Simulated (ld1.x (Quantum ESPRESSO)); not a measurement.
# A TM potential for radon, from input to tests

Do these settings give a usable potential? It is generated, then checked for transferability, scattering, ghosts and hardness.

The numbers are computed with ld1.x (Quantum ESPRESSO) 7.5 (LDA (PZ), scalar-relativistic, spin-unpolarised reference atom).

## (1) The design

Typed settings, in words:

| Property | Result |
| --- | --- |
| element | radon (Rn, Z = 86) |
| type | norm-conserving Troullier–Martins (Kleinman–Bylander form) |
| frozen core | [Xe] 4f14 |
| valence charge | 18 |
| reference configuration | 5d10 6s2 6p5 (charge +1) |
| partial waves | 6s (bound): rc 1.35 bohr; 6p (bound): rc 1.90 bohr; 5d (bound): rc 1.80 bohr |
| local potential | all-electron potential smoothed inside 1.10 bohr (lloc = -2) |
| core correction | Bessel-smoothed model core, default radius (core density twice the valence density) |

The outer shells as boxes (Hund's rule for the drawing; the calculation is spin-unpolarised):

```
[Xe] core
4f [↑↓][↑↓][↑↓][↑↓][↑↓][↑↓][↑↓]
5d [↑↓][↑↓][↑↓][↑↓][↑↓]
6s [↑↓]
6p [↑↓][↑↓][↑ ]
```

## (2) Generating the potential

Rn.in

```
 &input
   title='Rn', zed=86., rel=1, dft='PZ', iswitch=3,
   config='[Xe] 4f14 5d10 6s2 6p5',
   nld=3, rlderiv=2.05, eminld=-6.0, emaxld=5.0, deld=0.02
 /
 &inputp
   pseudotype=2, tm=.true., lloc=-2, rcloc=1.10,
   nlcc=.true., new_core_ps=.true.,
   file_pseudopw='Rn.UPF', file_wfcaegen='ae.wfc', file_wfcncgen='nc.wfc', file_beta='beta', file_chi='chi'
 /
3
6S  1  0   2.00   0.00  1.35  1.35  0.0
6P  2  1   5.00   0.00  1.90  1.90  0.0
5D  3  2  10.00   0.00  1.80  1.80  0.0
 &test
   configts(1)='5d10 6s2 6p5'
 /
```

On the command line:

```bash
$ ld1.x < Rn.in > Rn.out
```

Output in Rn.out (without the banner and most projector matrices):

```text
     Program LD1 v.7.5
     --------------------------- All-electron run ----------------------------

     Rn
     scalar relativistic calculation

     atomic number is 86.00
     dft =PZ   lsd =0 sic =0 latt =0  beta=0.20 tr2=1.0E-14
     Exchange-correlation= PZ
                           (   1   1   0   0   0   0   0)
     mesh =1285 r(mesh) =  99.05277 a.u. xmin = -7.00 dx = 0.01250
     1 Ry =  13.60569312 eV, c = 137.03599908

     n l     nl                  e(Ry)          e(Ha)          e(eV)
     1 0     1S 1( 2.00)     -7246.0002     -3623.0001    -98586.8554
     2 0     2S 1( 2.00)     -1320.1285      -660.0642    -17961.2627
     2 1     2P 1( 6.00)     -1119.4768      -559.7384    -15231.2575
     3 0     3S 1( 2.00)      -324.2624      -162.1312     -4411.8149
     3 1     3P 1( 6.00)      -267.5584      -133.7792     -3640.3169
     4 0     4S 1( 2.00)       -77.7741       -38.8870     -1058.1704
     4 1     4P 1( 6.00)       -59.2124       -29.6062      -805.6263
     3 2     3D 1(10.00)      -213.2695      -106.6348     -2901.6799
     5 0     5S 1( 2.00)       -15.5288        -7.7644      -211.2804
     5 1     5P 1( 6.00)       -10.0899        -5.0449      -137.2795
     4 2     4D 1(10.00)       -38.8537       -19.4268      -528.6314
     4 3     4F 1(14.00)       -16.6476        -8.3238      -226.5024
     5 2     5D 1(10.00)        -4.0990        -2.0495       -55.7698
     6 0     6S 1( 2.00)        -2.2853        -1.1426       -31.0928
     6 1     6P 1( 5.00)        -1.1876        -0.5938       -16.1576

     final scf error:  6.3E-15 reached in  25 iterations

     Etot =  -47087.866530 Ry,  -23543.933265 Ha, -640663.061820 eV

     Ekin =   54028.184341 Ry,   27014.092171 Ha,  735090.896137 eV
     Encl = -118145.458864 Ry,  -59072.729432 Ha,-1607450.857175 eV
     Eh   =   17843.617238 Ry,    8921.808619 Ha,  242774.780344 eV
     Exc  =    -814.209245 Ry,    -407.104623 Ha,  -11077.881126 eV

     normalization and overlap integrals

     s(1S/1S) =  1.000000  <r> =   0.0150  <r2> =    0.0003  r(max) =   0.0092
     s(2S/2S) =  1.000000  <r> =   0.0633  <r2> =    0.0048  r(max) =   0.0534
     s(2P/2P) =  1.000000  <r> =   0.0580  <r2> =    0.0041  r(max) =   0.0449
     s(3S/3S) =  1.000000  <r> =   0.1632  <r2> =    0.0305  r(max) =   0.1508
     s(3P/3P) =  1.000000  <r> =   0.1660  <r2> =    0.0320  r(max) =   0.1527
     s(4S/4S) =  1.000000  <r> =   0.3568  <r2> =    0.1436  r(max) =   0.3356
     s(4P/4P) =  1.000000  <r> =   0.3819  <r2> =    0.1657  r(max) =   0.3572
     s(3D/3D) =  1.000000  <r> =   0.1506  <r2> =    0.0265  r(max) =   0.1235
     s(5S/5S) =  1.000000  <r> =   0.7680  <r2> =    0.6599  r(max) =   0.7194
     s(5P/5P) =  1.000000  <r> =   0.8703  <r2> =    0.8517  r(max) =   0.8051
     s(4D/4D) =  1.000000  <r> =   0.3990  <r2> =    0.1834  r(max) =   0.3617
     s(4F/4F) =  1.000000  <r> =   0.4072  <r2> =    0.1963  r(max) =   0.3192
     s(5D/5D) =  1.000000  <r> =   1.0757  <r2> =    1.3247  r(max) =   0.9353
     s(6S/6S) =  1.000000  <r> =   1.8317  <r2> =    3.7649  r(max) =   1.6416
     s(6P/6P) =  1.000000  <r> =   2.3447  <r2> =    6.2250  r(max) =   2.0050

     ------------------------ End of All-electron run ------------------------

     --------------------- Generating NC pseudopotential ---------------------

      Generating local potential from pseudized AE potential:
      Matching radius rcloc =   1.1000
      Enforcing V''(0)=0 (lloc=-2)

      Local pseudo, rcloc= 1.100 Estimated cut-off energy=    26.05 Ry

      Computing core charge for nlcc:

       r > 0.77 : true rho core
      Core charge pseudized with two Bessel functions
      Integrated core pseudo-charge :  22.84

      Wfc   6S  rcut= 1.344  Using Troullier-Martins method

      Wfc   6P  rcut= 1.907  Using Troullier-Martins method

      Wfc   5D  rcut= 1.814  Using Troullier-Martins method

     ------------------- End of pseudopotential generation -------------------

     [... the all-electron block is printed once more ...]


     Computing logarithmic derivative in   2.04301
     Computing logarithmic derivative in   2.04301
     Computing the partial wave expansion
     R is outside the sphere for l=    0 j= 0.00
     R is outside the sphere for l=    1 j= 0.00
     R is outside the sphere for l=    2 j= 0.00

     ---------------------- Testing the pseudopotential ----------------------

     Rn
     scalar relativistic calculation

     atomic number is 86.00   valence charge is 18.00
     dft =PZ   lsd =0 sic =0 latt =0  beta=0.20 tr2=1.0E-14
     mesh =1285 r(mesh) =  99.05277 xmin = -7.00 dx = 0.01250

     n l     nl             e AE (Ry)        e PS (Ry)    De AE-PS (Ry)
     3 2     5D   1(10.00)       -4.09900       -4.09900        0.00000
     1 0     6S   1( 2.00)       -2.28528       -2.28526       -0.00002
     2 1     6P   1( 5.00)       -1.18756       -1.18756        0.00000

     eps = 2.5E-15  iter =  4

     Etot =  -47087.866530 Ry,  -23543.933265 Ha, -640663.061820 eV
     Etotps =  -291.255661 Ry,    -145.627831 Ha,   -3962.735151 eV

     Ekin =     105.018799 Ry,      52.509400 Ha,    1428.853556 eV
     Encl =    -480.235452 Ry,    -240.117726 Ha,   -6533.936191 eV
     Ehrt =     172.487485 Ry,      86.243742 Ha,    2346.811783 eV
     Ecxc =     -99.974369 Ry,     -49.987184 Ha,   -1360.220583 eV
     (Ecc =     -71.060391 Ry,     -35.530195 Ha,    -966.825870 eV)
     Epseu=      11.447876 Ry,       5.723938 Ha,     155.756283 eV

     ---------------------- End of pseudopotential test ----------------------
```

Run time: 2.2 s. Hardware: 1 thread, shared host. This counts the later configuration tests of the new file too.

Partial waves on a coarse radial grid (AE all-electron, PS pseudo):

| r (bohr) | 6s AE | 6s PS |
| --- | --- | --- |
| 0.095 | -0.1649 | 0.1031 |
| 0.190 | 0.0511 | 0.1912 |
| 0.285 | 0.3139 | 0.2524 |
| 0.380 | 0.0832 | 0.2819 |
| 0.475 | -0.2533 | 0.2843 |
| 0.570 | -0.4459 | 0.2720 |
| 0.665 | -0.4521 | 0.2591 |
| 0.760 | -0.3204 | 0.2577 |
| 0.855 | -0.1156 | 0.2770 |
| 0.950 | 0.1102 | 0.3256 |
| 1.045 | 0.3234 | 0.4094 |
| 1.140 | 0.5056 | 0.5254 |
| 1.235 | 0.6498 | 0.6512 |
| 1.330 | 0.7555 | 0.7555 |
| 1.425 | 0.8258 | 0.8258 |
| 1.520 | 0.8656 | 0.8656 |
| 1.615 | 0.8802 | 0.8802 |
| 1.710 | 0.8750 | 0.8750 |
| 1.805 | 0.8544 | 0.8544 |
| 1.900 | 0.8227 | 0.8227 |
| 1.995 | 0.7831 | 0.7831 |
| 2.090 | 0.7384 | 0.7384 |
| 2.185 | 0.6908 | 0.6908 |
| 2.280 | 0.6419 | 0.6419 |
| 2.375 | 0.5931 | 0.5931 |
| 2.470 | 0.5453 | 0.5453 |

## (3) Transferability test

Rn.test.in

```
 &input
   title='Rn', zed=86., rel=1, dft='PZ', iswitch=2,
   config='[Xe] 4f14 5d10 6s2 6p5'
 /
 &test
   file_pseudo='Rn.UPF', nconf=10,
   configts(1)='5d10 6s2 6p5',
   configts(2)='5d10 6s2 6p6',
   configts(3)='5d10 6s2 6p4',
   configts(4)='5d10 6s2 6p3',
   configts(5)='5d10 6s2 6p2',
   configts(6)='5d10 6s1 6p6',
   configts(7)='5d9 6s2 6p6',
   configts(8)='5d10 6s2 6p5.5',
   configts(9)='5d10 6s2 6p5', lsdts(9)=1,
   configts(10)='5d10 6s2 6p4', lsdts(10)=1
 /
```

On the command line:

```bash
$ ld1.x < Rn.test.in > Rn.test.out
```

Rn.test.out, the pseudopotential blocks:

```text
     ---------------------- Testing the pseudopotential ----------------------

     Rn
     scalar relativistic calculation

     atomic number is 86.00   valence charge is 18.00
     dft =PZ   lsd =0 sic =0 latt =0  beta=0.20 tr2=1.0E-14
     mesh =1285 r(mesh) =  99.05277 xmin = -7.00 dx = 0.01250

     n l     nl             e AE (Ry)        e PS (Ry)    De AE-PS (Ry)
     3 2     5D   1(10.00)       -4.09900       -4.09900        0.00000
     1 0     6S   1( 2.00)       -2.28528       -2.28526       -0.00002
     2 1     6P   1( 5.00)       -1.18756       -1.18756        0.00000

     eps = 2.1E-15  iter =  4

     Etot =  -47087.866530 Ry,  -23543.933265 Ha, -640663.061821 eV
     Etotps =  -291.255663 Ry,    -145.627831 Ha,   -3962.735169 eV

     Ekin =     105.018797 Ry,      52.509399 Ha,    1428.853526 eV
     Encl =    -480.235451 Ry,    -240.117726 Ha,   -6533.936179 eV
     Ehrt =     172.487484 Ry,      86.243742 Ha,    2346.811781 eV
     Ecxc =     -99.974369 Ry,     -49.987184 Ha,   -1360.220582 eV
     (Ecc =     -71.060391 Ry,     -35.530195 Ha,    -966.825870 eV)
     Epseu=      11.447876 Ry,       5.723938 Ha,     155.756284 eV

     ---------------------- End of pseudopotential test ----------------------

     ---------------------- Testing the pseudopotential ----------------------

     Rn
     [...]
     n l     nl             e AE (Ry)        e PS (Ry)    De AE-PS (Ry)
     3 2     5D   1(10.00)       -3.40981       -3.41123        0.00143
     1 0     6S   1( 2.00)       -1.62969       -1.62962       -0.00007
     2 1     6P   1( 6.00)       -0.58037       -0.58026       -0.00011

     eps = 1.2E-16  iter = 11

     Etot =  -47088.744520 Ry,  -23544.372260 Ha, -640675.007483 eV
     Etotps =  -292.134040 Ry,    -146.067020 Ha,   -3974.686097 eV
     dEtot_ae =      -0.877990 Ry
     dEtot_ps =      -0.878377 Ry,   Delta E=       0.000387 Ry

     [...]
     ---------------------- End of pseudopotential test ----------------------

     ---------------------- Testing the pseudopotential ----------------------

     Rn
     [...]
     n l     nl             e AE (Ry)        e PS (Ry)    De AE-PS (Ry)
     3 2     5D   1(10.00)       -4.86628       -4.86325       -0.00303
     1 0     6S   1( 2.00)       -3.00425       -3.00410       -0.00015
     2 1     6P   1( 4.00)       -1.85311       -1.85316        0.00004

     eps = 4.7E-15  iter =  9

     Etot =  -47086.351290 Ry,  -23543.175645 Ha, -640642.445930 eV
     Etotps =  -289.739592 Ry,    -144.869796 Ha,   -3942.107968 eV
     dEtot_ae =       1.515240 Ry
     dEtot_ps =       1.516071 Ry,   Delta E=      -0.000831 Ry

     [...]
     ---------------------- End of pseudopotential test ----------------------

     ---------------------- Testing the pseudopotential ----------------------

     Rn
     [...]
     n l     nl             e AE (Ry)        e PS (Ry)    De AE-PS (Ry)
     3 2     5D   1(10.00)       -5.69759       -5.68943       -0.00817  !
     1 0     6S   1( 2.00)       -3.77334       -3.77264       -0.00070
     2 1     6P   1( 3.00)       -2.56531       -2.56513       -0.00018

     eps = 6.2E-15  iter = 15

     Etot =  -47084.146773 Ry,  -23542.073386 Ha, -640612.451946 eV
     Etotps =  -287.533938 Ry,    -143.766969 Ha,   -3912.098521 eV
     dEtot_ae =       3.719757 Ry
     dEtot_ps =       3.721725 Ry,   Delta E=      -0.001968 Ry

     [...]
     ---------------------- End of pseudopotential test ----------------------

     ---------------------- Testing the pseudopotential ----------------------

     Rn
     [...]
     n l     nl             e AE (Ry)        e PS (Ry)    De AE-PS (Ry)
     3 2     5D   1(10.00)       -6.58398       -6.56814       -0.01584  !
     1 0     6S   1( 2.00)       -4.58400       -4.58209       -0.00191
     2 1     6P   1( 2.00)       -3.31615       -3.31528       -0.00087

     eps = 7.1E-15  iter = 14

     Etot =  -47081.210531 Ry,  -23540.605266 Ha, -640572.502350 eV
     Etotps =  -284.596626 Ry,    -142.298313 Ha,   -3872.134360 eV
     dEtot_ae =       6.655998 Ry
     dEtot_ps =       6.659037 Ry,   Delta E=      -0.003038 Ry

     [...]
     ---------------------- End of pseudopotential test ----------------------

     ---------------------- Testing the pseudopotential ----------------------

     Rn
     [...]
     n l     nl             e AE (Ry)        e PS (Ry)    De AE-PS (Ry)
     3 2     5D   1(10.00)       -4.21490       -4.22850        0.01360  !
     1 0     6S   1( 1.00)       -2.35802       -2.36147        0.00345
     2 1     6P   1( 6.00)       -1.23771       -1.23769       -0.00002

     eps = 5.9E-15  iter =  9

     Etot =  -47086.757606 Ry,  -23543.378803 Ha, -640647.974143 eV
     Etotps =  -290.144883 Ry,    -145.072441 Ha,   -3947.622238 eV
     dEtot_ae =       1.108924 Ry
     dEtot_ps =       1.110780 Ry,   Delta E=      -0.001856 Ry

     [...]
     ---------------------- End of pseudopotential test ----------------------

     ---------------------- Testing the pseudopotential ----------------------

     Rn
     [...]
     n l     nl             e AE (Ry)        e PS (Ry)    De AE-PS (Ry)
     3 2     5D   1( 9.00)       -4.46521       -4.51282        0.04761  !
     1 0     6S   1( 2.00)       -2.44147       -2.45354        0.01207  !
     2 1     6P   1( 6.00)       -1.27845       -1.27578       -0.00267

     eps = 3.2E-15  iter =  9

     Etot =  -47084.819079 Ry,  -23542.409540 Ha, -640621.599141 eV
     Etotps =  -288.182264 Ry,    -144.091132 Ha,   -3920.919441 eV
     dEtot_ae =       3.047451 Ry
     dEtot_ps =       3.073399 Ry,   Delta E=      -0.025949 Ry

     [...]
     ---------------------- End of pseudopotential test ----------------------

     ---------------------- Testing the pseudopotential ----------------------

     Rn
     [...]
     n l     nl             e AE (Ry)        e PS (Ry)    De AE-PS (Ry)
     3 2     5D   1(10.00)       -3.74343       -3.74432        0.00088
     1 0     6S   1( 2.00)       -1.94841       -1.94838       -0.00004
     2 1     6P   1( 5.50)       -0.87568       -0.87562       -0.00006

     eps = 1.9E-15  iter =  9

     Etot =  -47088.381439 Ry,  -23544.190719 Ha, -640670.067513 eV
     Etotps =  -291.770817 Ry,    -145.885409 Ha,   -3969.744203 eV
     dEtot_ae =      -0.514909 Ry
     dEtot_ps =      -0.515154 Ry,   Delta E=       0.000246 Ry

     [...]
     ---------------------- End of pseudopotential test ----------------------

     ---------------------- Testing the pseudopotential ----------------------

     Rn
     [...]
     n l     nl             e AE (Ry)        e PS (Ry)    De AE-PS (Ry)
     3 2     5D   1( 5.00)       -4.10308       -4.10357        0.00049
     1 0     6S   1( 1.00)       -2.30145       -2.30173        0.00028
     2 1     6P   1( 3.00)       -1.20485       -1.20505        0.00019
     3 2     5D   2( 5.00)       -4.09317       -4.09250       -0.00067
     1 0     6S   2( 1.00)       -2.26688       -2.26645       -0.00043
     2 1     6P   2( 2.00)       -1.16802       -1.16777       -0.00025

     eps = 8.0E-15  iter = 14

     Etot =  -47087.875718 Ry,  -23543.937859 Ha, -640663.186830 eV
     Etotps =  -291.264970 Ry,    -145.632485 Ha,   -3962.861798 eV
     dEtot_ae =      -0.009188 Ry
     dEtot_ps =      -0.009307 Ry,   Delta E=       0.000119 Ry

     [...]
     ---------------------- End of pseudopotential test ----------------------

     ---------------------- Testing the pseudopotential ----------------------

     Rn
     [...]
     n l     nl             e AE (Ry)        e PS (Ry)    De AE-PS (Ry)
     3 2     5D   1( 5.00)       -4.87394       -4.87176       -0.00218
     1 0     6S   1( 1.00)       -3.03812       -3.03853        0.00040
     2 1     6P   1( 3.00)       -1.89006       -1.89053        0.00047
     3 2     5D   2( 5.00)       -4.85181       -4.84707       -0.00475
     1 0     6S   2( 1.00)       -2.96059       -2.95936       -0.00122
     2 1     6P   2( 1.00)       -1.80551       -1.80484       -0.00067

     eps = 4.1E-15  iter = 25

     Etot =  -47086.393140 Ry,  -23543.196570 Ha, -640643.015333 eV
     Etotps =  -289.782041 Ry,    -144.891020 Ha,   -3942.685518 eV
     dEtot_ae =       1.473390 Ry
     dEtot_ps =       1.473622 Ry,   Delta E=      -0.000233 Ry

     [...]
     ---------------------- End of pseudopotential test ----------------------
```

The tests as a table, with energies relative to 5d10 6s2 6p5. Spin-polarised rows fill open shells by Hund's rule and count from the unpolarised reference.

| valence configuration | charge | ΔE all-electron (eV) | error AE − PS (meV) |
| --- | --- | --- | --- |
| 5d10 6s2 6p6 | 0 | -11.946 | +5.3 |
| 5d10 6s2 6p4 | +2 | 20.616 | -11 |
| 5d10 6s2 6p3 | +3 | 50.610 | -27 |
| 5d10 6s2 6p2 | +4 | 90.559 | -41 |
| 5d10 6s1 6p6 | +1 | 15.088 | -25 |
| 5d9 6s2 6p6 | +1 | 41.463 | -353 |
| 5d10 6s2 6p5.5 | +0.5 | -7.006 | +3.3 |
| 5d10 6s2 6p5 (spin-polarised) | +1 | -0.125 | +1.6 |
| 5d10 6s2 6p4 (spin-polarised) | +2 | 20.046 | -3.2 |

## (4) Does it scatter like the atom?

Taken from the files of the generation run. The phase is arctan(r·u′/u) with u = r·R, unwrapped, with energies in Ry. A pole is an energy at which the radial function vanishes at the test radius. The pseudo phase is shifted by a multiple of π to meet the all-electron one at the reference energy. Levels narrower than the energy grid can be missing from the poles. The last column is the largest difference on the grid between −1 and +1 Ry.

| channel | radius (bohr) | reference (Ry) | poles AE | poles PS | window around the reference with phases within 0.05 rad (Ry) | largest difference near zero (rad) |
| --- | --- | --- | --- | --- | --- | --- |
| s | 2.04 | -2.29 | 0.45 | 0.45 | below 4.9 | 0.001 |
| p | 2.04 | -1.19 | 3.33 | -4.43, 3.15 | above -4.1 | 0.001 |
| d | 2.04 | -4.10 | -3.81 | -3.81 | the whole range | 0.002 |

Phases (rad) along the scan:

| E (Ry) | d AE | d PS | p AE | p PS |
| --- | --- | --- | --- | --- |
| -6.00 | 1.306 | 1.306 | 1.320 | 4.442 |
| -5.48 | 1.265 | 1.265 | 1.300 | 4.415 |
| -4.96 | 1.170 | 1.170 | 1.276 | 4.367 |
| -4.44 | 0.534 | 0.534 | 1.244 | 1.621 |
| -3.92 | -1.504 | -1.504 | 1.203 | 1.236 |
| -3.40 | -1.684 | -1.684 | 1.145 | 1.160 |
| -2.88 | -1.749 | -1.749 | 1.058 | 1.067 |
| -2.36 | -1.794 | -1.794 | 0.916 | 0.920 |
| -1.84 | -1.834 | -1.834 | 0.652 | 0.654 |
| -1.32 | -1.878 | -1.878 | 0.142 | 0.142 |
| -0.80 | -1.931 | -1.931 | -0.534 | -0.533 |
| -0.28 | -2.003 | -2.003 | -0.978 | -0.977 |
| 0.24 | -2.108 | -2.109 | -1.206 | -1.206 |
| 0.76 | -2.281 | -2.283 | -1.333 | -1.334 |
| 1.28 | -2.593 | -2.598 | -1.413 | -1.416 |
| 1.80 | -3.137 | -3.145 | -1.469 | -1.473 |
| 2.32 | -3.735 | -3.743 | -1.511 | -1.517 |
| 2.84 | -4.110 | -4.116 | -1.544 | -1.552 |
| 3.36 | -4.314 | -4.317 | -1.572 | -1.583 |
| 3.88 | -4.434 | -4.436 | -1.597 | -1.611 |
| 4.40 | -4.511 | -4.514 | -1.619 | -1.638 |
| 4.92 | -4.566 | -4.569 | -1.641 | -1.667 |

## (5) Plane-wave convergence, by spherical Bessel functions

A separate test, outside the generator: the pseudo-atom's Hamiltonian at the reference potential is diagonalised in spherical Bessel functions j_l(qr) that vanish at 20 bohr, with q² up to the cutoff.

All-electron valence levels (Ry): 6s -2.2853, 6p -1.1876, 5d -4.0990. The lowest levels of each channel (Ry) by cutoff; the last column sums, over occupied levels, occupation times the distance from the level at 400 Ry. A positive value at high cutoff is not a bound level.

| cutoff (Ry) | s #1 | s #2 | p #1 | p #2 | d #1 | f #1 | Σ f·Δε (mRy) |
| --- | --- | --- | --- | --- | --- | --- | --- |
| 8 | -2.1793 | -0.3923 | -1.1700 | -0.2364 | -1.1402 | -0.0545 | 29888.2 |
| 18 | -4.3047 | -1.5258 | -1.1877 | -0.2389 | -2.7362 | -0.0554 | 15147.9 |
| 30 | -7.9211 | -2.1660 | -3.1489 | -1.1865 | -3.6819 | -0.0562 | 4415.2 |
| 50 | -9.2433 | -2.2763 | -4.3897 | -1.1874 | -4.0862 | -0.0569 | 147.1 |
| 70 | -9.2539 | -2.2793 | -4.4607 | -1.1875 | -4.0987 | -0.0570 | 15.0 |
| 100 | -9.2599 | -2.2810 | -4.4628 | -1.1876 | -4.0989 | -0.0570 | 9.7 |
| 110 | -9.2601 | -2.2819 | -4.4632 | -1.1876 | -4.0990 | -0.0570 | 7.4 |
| 160 | -9.2619 | -2.2839 | -4.4641 | -1.1876 | -4.0990 | -0.0570 | 2.6 |
| 200 | -9.2635 | -2.2849 | -4.4641 | -1.1876 | -4.0990 | -0.0570 | 0.6 |
| 260 | -9.2637 | -2.2851 | -4.4641 | -1.1876 | -4.0990 | -0.0570 | 0.3 |
| 400 | -9.2639 | -2.2852 | -4.4641 | -1.1876 | -4.0990 | -0.0570 | 0.0 |

The sum stays within 10 mRy from 100 Ry and within 1 mRy from 200 Ry. The sum leaves out empty levels, which can need more. Ghost test: ghost states, bound below the all-electron valence or empty levels of the same l: s at -126.0 eV, p at -60.7 eV.

## (6) Results

```
                                                quantity                            value
               cutoffs for 10 and 1 mRy, occupied levels                100 Ry and 200 Ry
                                            bound ghosts  s at -126.04 eV, p at -60.74 eV
         largest test error (AE − PS), unpolarised tests        -353 meV, for 5d9 6s2 6p6
largest phase difference near zero energy, channels read                        0.002 rad
```

It has a bound ghost (s, p), a state that the atom doesn't have, and that rules the file out. The worst unpolarised test, 5d9 6s2 6p6, is off by 353 meV on 41.5 eV; by total energies transferability rates as poor. By its cutoff, 100 Ry for the looser tolerance, it is hard. The slowest occupied level is 6s: taken alone it needs 180 Ry to come within 1 mRy, against 70 Ry for 5d. Near zero energy the phases of the channels with partial waves agree within 0.002 rad. The pseudo curves have a pole with no partner nearby in the atom's: p at -4.43 Ry.
